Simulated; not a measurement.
# C3H5BrSi: the cost of one run

Computed with an electronic-structure code, driven from Python. The levels of theory stand in the script.

## Step 1: The system

Bond lengths: C1–Si2 1.767 Å, Si2–C3 1.763 Å, Si2–C4 1.784 Å, C3–C4 1.332 Å, C4–Br5 1.708 Å, C1–H6 1.152 Å, C1–H7 1.122 Å, C1–H8 1.041 Å, Si2–H9 1.443 Å, C3–H10 1.098 Å. Angles (14 of 18 angles, heavy atoms first): C1–Si2–C3 112.3°, C1–Si2–C4 123.1°, C3–Si2–C4 44.1°, Si2–C3–C4 68.8°, Si2–C4–C3 67.1°, Si2–C4–Br5 146.0°, C3–C4–Br5 146.3°, C1–Si2–H9 118.8°, C3–Si2–H9 109.2°, C4–Si2–H9 118.1°, Si2–C1–H6 111.9°, Si2–C1–H7 112.5°, Si2–C1–H8 114.9°, Si2–C3–H10 154.0°.

No structure file is read: the coordinates are typed or built in the script.

## Step 2: The script

The input, c3h5brsi_methods.py:

```python
"""C3H5BrSi at several levels of theory."""

from pathlib import Path

import dft as az
import numpy as np


def main() -> None:
    system = (
        az.Crystal.molecule()
        .atom("C", (-1.4679, 0.0234, -0.4281))
        .atom("Si", (0.2865, -0.0312, -0.6304))
        .atom("C", (1.103, -0.7081, 0.7784))
        .atom("C", (1.4281, 0.5713, 0.6016))
        .atom("Br", (2.2183, 1.9392, 1.2519))
        .atom("H", (-1.9893, 0.5207, -1.3269))
        .atom("H", (-1.782, 0.6872, 0.4203))
        .atom("H", (-1.9235, -0.9037, -0.2993))
        .atom("H", (0.8295, -0.629, -1.8263))
        .atom("H", (1.3802, -1.5208, 1.462))
    )

    job = system.calculation().basis(gaussian="def2-SVP")

    print("functional    E (Ha)        dipole (D)   HOMO (eV)  LUMO (eV)")
    for name in ["hse06", "cam_b3lyp", "blyp", "hf", "lc_wpbe", "pbe"]:
        report = job.functional(name).forces().orbitals().run(runs_dir="runs").report
        lines = Path(report["orbitals_path"]).read_text().splitlines()
        field_of = lambda key: [line.split("=")[1].strip() for line in lines if line.startswith(key)]
        orbitals = [(27.211386 * float(e), s, float(n)) for e, s, n in zip(field_of("Ene="), field_of("Spin="), field_of("Occup="))]
        homo = max(e for e, _, n in orbitals if n > 0.5)
        lumo = min(e for e, _, n in orbitals if n < 0.5)
        dipole = 4.803205 * np.linalg.norm(report["charge_distribution"]["dipole_moment_e_ang"])
        print(f"{name:10s} {report['free_energy_ev'] / 27.211386246:14.6f} {dipole:9.3f} {homo:11.3f} {lumo:10.3f}")


if __name__ == "__main__":
    main()
```

## Step 3: The calls as engine input

The package turns the script's settings into the engine's input (first run):

```yaml
crystal:
  periodic: [false, false, false]
  atoms:
    - { symbol: C, position_ang: [-1.4679, 0.0234, -0.4281] }
    - { symbol: Si, position_ang: [0.2865, -0.0312, -0.6304] }
    - { symbol: C, position_ang: [1.103, -0.7081, 0.7784] }
    - { symbol: C, position_ang: [1.4281, 0.5713, 0.6016] }
    - { symbol: Br, position_ang: [2.2183, 1.9392, 1.2519] }
    - { symbol: H, position_ang: [-1.9893, 0.5207, -1.3269] }
    - { symbol: H, position_ang: [-1.782, 0.6872, 0.4203] }
    - { symbol: H, position_ang: [-1.9235, -0.9037, -0.2993] }
    - { symbol: H, position_ang: [0.8295, -0.629, -1.8263] }
    - { symbol: H, position_ang: [1.3802, -1.5208, 1.462] }
basis:
  gaussian:
    orbitals: def2-SVP
hamiltonian:
  xc: hse06
output:
  orbitals: {}
  forces: true
```

## Step 4: The run

On the command line:

```console
> python c3h5brsi_methods.py
```

**Question.** How long does this script take on 1 thread of Arm Neoverse V1, shared host, and how much memory does it need?

About 32 s, with a peak of 0.39 GiB.
